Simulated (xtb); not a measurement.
# C3H6Se (SMILES CCC=[Se]): levels of theory compared

Wanted: a comparison of 4 runs (GFN-FF, GFN2-xTB, GFN0-xTB, GFN1-xTB) of C3H6Se. 

Program for the calculation: xtb 6.7.1.

2 further runs of the same task are left out: 2 set aside as unsound or not needed.

### 1 The molecule

C3H6Se has 10 atoms, charge 0, and is taken as a singlet. SMILES: `CCC=[Se]`. Geometry: a GFN2-xTB relaxation, a rough one for these elements and not checked as a minimum. This is one conformer, not always the lowest.

Bond lengths: C1–C2 1.519 Å, C2–C3 1.483 Å, C3–Se4 1.752 Å, C1–H5 1.088 Å, C1–H6 1.087 Å, C1–H7 1.088 Å, C2–H8 1.097 Å, C2–H9 1.097 Å, C3–H10 1.087 Å. Some angles: C1–C2–C3 114.7°, C2–C3–Se4 127.1°, C1–C2–H8 110.3°, C1–C2–H9 110.2°, C3–C2–H8 107.7°, C3–C2–H9 107.7°, C2–C1–H5 110.2°, C2–C1–H6 110.5°, C2–C1–H7 110.2°, C2–C3–H10 114.5°.

### 2 Energy and forces at GFN-FF (run 1)

Contents of input.inp:

```
$chrg 0
$spin 0
$end
```

Contents of mol.coord:

```
$coord
     -1.081962692654      1.940314092982     -0.028629350788  c
     -0.474151181930     -0.744211942400      0.787864615879  c
      1.704230608233     -1.905184084325     -0.538628637302  c
      3.606542308848     -0.507996176822     -2.860856380071  se
      0.523964362575      3.173265902994      0.328037557974  h
     -2.707750769454      2.656406910648      1.002443017330  h
     -1.497286700325      1.994303568363     -2.041357748866  h
     -2.117645992517     -1.972231567227      0.496884587209  h
     -0.075891401165     -0.800242321995      2.821115439670  h
      2.119951458389     -3.834443279478      0.033126898965  h
$end
```

The run is started by

```
$ xtb --grad --gff -I input.inp -- mol.coord > out.txt 2> xtb.err
```

Standard output:

```text
* xtb version 6.7.1
[...]
         ::                     SUMMARY                     ::
         :::::::::::::::::::::::::::::::::::::::::::::::::::::
         :: total energy              -1.326873556804 Eh    ::
         :: gradient norm              0.063824540300 Eh/a0 ::
         ::.................................................::
         :: bond energy               -1.400569600827 Eh    ::
         :: angle energy               0.001990992059 Eh    ::
         :: torsion energy             0.002219232436 Eh    ::
         :: repulsion energy           0.080561740570 Eh    ::
         :: electrostat energy        -0.004919476756 Eh    ::
         :: dispersion energy         -0.004692221850 Eh    ::
         :: HB energy                  0.000000000000 Eh    ::
         :: XB energy                  0.000000000000 Eh    ::
         :: bonded atm energy         -0.001464222435 Eh    ::
         :: external energy            0.000000000000 Eh    ::
         :: add. restraining           0.000000000000 Eh    ::
         :: total charge               0.000000000000 e     ::
[...]
molecular dipole:
                 x           y           z       tot (Debye)
 q only:       -0.422       0.050       0.339       1.382
           -------------------------------------------------
          | TOTAL ENERGY               -1.326873556804 Eh   |
          | GRADIENT NORM               0.063824540300 Eh/α |
           -------------------------------------------------
########################################################################
[WARNING] Runtime exception occurred
-1- gfnff_setup: Could not read topology file.
########################################################################
[...]
```

Standard error:

```text
normal termination of xtb
```

Wall time 0.014 s (1 thread of Arm Neoverse V1, shared host).

### 3 Energy and gradient at GFN2-xTB (run 2)

Contents of coord:

```
$coord
     -1.081962692654      1.940314092982     -0.028629350788  c
     -0.474151181930     -0.744211942400      0.787864615879  c
      1.704230608233     -1.905184084325     -0.538628637302  c
      3.606542308848     -0.507996176822     -2.860856380071  se
      0.523964362575      3.173265902994      0.328037557974  h
     -2.707750769454      2.656406910648      1.002443017330  h
     -1.497286700325      1.994303568363     -2.041357748866  h
     -2.117645992517     -1.972231567227      0.496884587209  h
     -0.075891401165     -0.800242321995      2.821115439670  h
      2.119951458389     -3.834443279478      0.033126898965  h
$end
```

The run is started by

```
$ xtb coord --json --grad --gfn 2 > xtb.out
```

Standard output (excerpt; [...] marks lines left out):

```text
* xtb version 6.7.1
[...]
          :  # basis functions                  28          :
[...]
          :  # electrons                        24          :
[...]
          :  Hamiltonian                  GFN2-xTB          :
[...]
          :  net charge                          0          :
          :  unpaired electrons                  0          :
[...]
   *** convergence criteria satisfied after 11 iterations ***
[...]
         ::                     SUMMARY                     ::
         :::::::::::::::::::::::::::::::::::::::::::::::::::::
         :: total energy             -12.622967846257 Eh    ::
         :: gradient norm              0.000533234790 Eh/a0 ::
         :: HOMO-LUMO gap              1.402902772762 eV    ::
         ::.................................................::
         :: SCC energy               -12.776568206771 Eh    ::
         :: -> isotropic ES            0.004075135113 Eh    ::
         :: -> anisotropic ES          0.000970960480 Eh    ::
         :: -> anisotropic XC          0.008744235387 Eh    ::
         :: -> dispersion             -0.005441324919 Eh    ::
         :: repulsion energy           0.153600360514 Eh    ::
         :: add. restraining           0.000000000000 Eh    ::
         :: total charge              -0.000000000000 e     ::
         :::::::::::::::::::::::::::::::::::::::::::::::::::::
[...]
        12        2.0000           -0.3598037              -9.7908 (HOMO)
        13                         -0.3082480              -8.3879 (LUMO)
[...]
molecular dipole:
                 x           y           z       tot (Debye)
 q only:       -0.704      -0.097       0.658
   full:       -0.867      -0.271       0.885       3.223
molecular quadrupole (traceless):
[...]
          | TOTAL ENERGY              -12.622967846257 Eh   |
          | GRADIENT NORM               0.000533234790 Eh/α |
          | HOMO-LUMO GAP               1.402902772762 eV   |
           -------------------------------------------------
[...]
```

Standard error:

```text
normal termination of xtb
```

It took 0.026 s on 1 thread of Arm Neoverse V1, shared host.

Run 3 isn't shown in full; the table further down has it.

### 4 Energy and gradient at GFN1-xTB (run 4)

mol.coord is that of step 2.

The run is started by

```
$ xtb --json --chrg 0 --grad --gfn 1 -- mol.coord > xtb.out 2> xtb.err
```

Standard output:

```text
* xtb version 6.7.1
[...]
          :  # basis functions                  34          :
[...]
          :  # electrons                        24          :
[...]
          :  Hamiltonian                  GFN1-xTB          :
[...]
          :  net charge                          0          :
          :  unpaired electrons                  0          :
[...]
   *** convergence criteria satisfied after 9 iterations ***
[...]
         ::                     SUMMARY                     ::
         :::::::::::::::::::::::::::::::::::::::::::::::::::::
         :: total energy             -12.874154881770 Eh    ::
         :: gradient norm              0.014256140131 Eh/a0 ::
         :: HOMO-LUMO gap              1.780549849162 eV    ::
         ::.................................................::
         :: SCC energy               -13.020079992308 Eh    ::
         :: -> electrostatic           0.000658621653 Eh    ::
         :: repulsion energy           0.149260224517 Eh    ::
         :: dispersion energy         -0.003335113979 Eh    ::
         :: halogen bond corr.         0.000000000000 Eh    ::
         :: add. restraining           0.000000000000 Eh    ::
         :: total charge              -0.000000000000 e     ::
         :::::::::::::::::::::::::::::::::::::::::::::::::::::
[...]
        12        2.0000           -0.3625903              -9.8666 (HOMO)
        13                         -0.2971563              -8.0860 (LUMO)
[...]
     #   Z sym  total        # sym  WBO       # sym  WBO       # sym  WBO
 ---------------------------------------------------------------------------
     1   6      3.997 --     2      1.017     6      0.988     5      0.987
                             7      0.987
     2   6      3.998 --     3      1.057     1      1.017     8      0.951
                             9      0.950
     3   6      3.973 --     4      1.888     2      1.057    10      0.991
     4  34      2.012 --     3      1.888
     5   1      1.015 --     1      0.987
     6   1      1.005 --     1      0.988
     7   1      1.015 --     1      0.987
     8   1      1.009 --     2      0.951
     9   1      1.009 --     2      0.950
    10   1      1.014 --     3      0.991
 ---------------------------------------------------------------------------
[...]
          | TOTAL ENERGY              -12.874154881770 Eh   |
          | GRADIENT NORM               0.014256140131 Eh/α |
          | HOMO-LUMO GAP               1.780549849162 eV   |
           -------------------------------------------------
[...]
```

Standard error:

```text
normal termination of xtb
```

Wall time 0.026 s (1 thread of Arm Neoverse V1, shared host).

### 5 The series

| run | level | energy (Eh) | dipole moment (D) | dispersion energy (kJ/mol) | largest force (eV/Å) | wall time |
| --- | --- | --- | --- | --- | --- | --- |
| 1 | GFN-FF | -1.326874 | 1.38 | -12.32 | 2.479 | 0.014 s |
| 2 | GFN2-xTB | -12.622968 | 3.22 | -14.29 | 0.012 | 0.026 s |
| 3 | GFN0-xTB | -12.902802 | 4.67 | -6.24 | 0.351 | 0.022 s |
| 4 | GFN1-xTB | -12.874155 | 1.26 | -8.76 | 0.470 | 0.026 s |

### 6 Outcome

| quantity | value |
| --- | --- |
| run 4: total energy | -12.87415 Eh |
| run 4: dipole moment | 1.26 D |
| run 4: HOMO energy | -9.87 eV |
| run 4: LUMO energy | -8.09 eV |
| run 4: HOMO–LUMO gap | 1.78 eV |
| run 4: dispersion energy | -8.76 kJ/mol |
| run 4: largest force on an atom | 0.470 eV/Å |

The dipole moment (its size) runs from 1.26 D (GFN1-xTB) to 4.67 D (GFN0-xTB). Over runs 2, 3, 4 the HOMO–LUMO gap runs from 1.40 eV (GFN2-xTB) to 1.96 eV (GFN0-xTB). Force-field and semi-empirical energies have zeros of their own, so their totals don't compare. All runs together took 0.088 s, the longest 0.026 s.
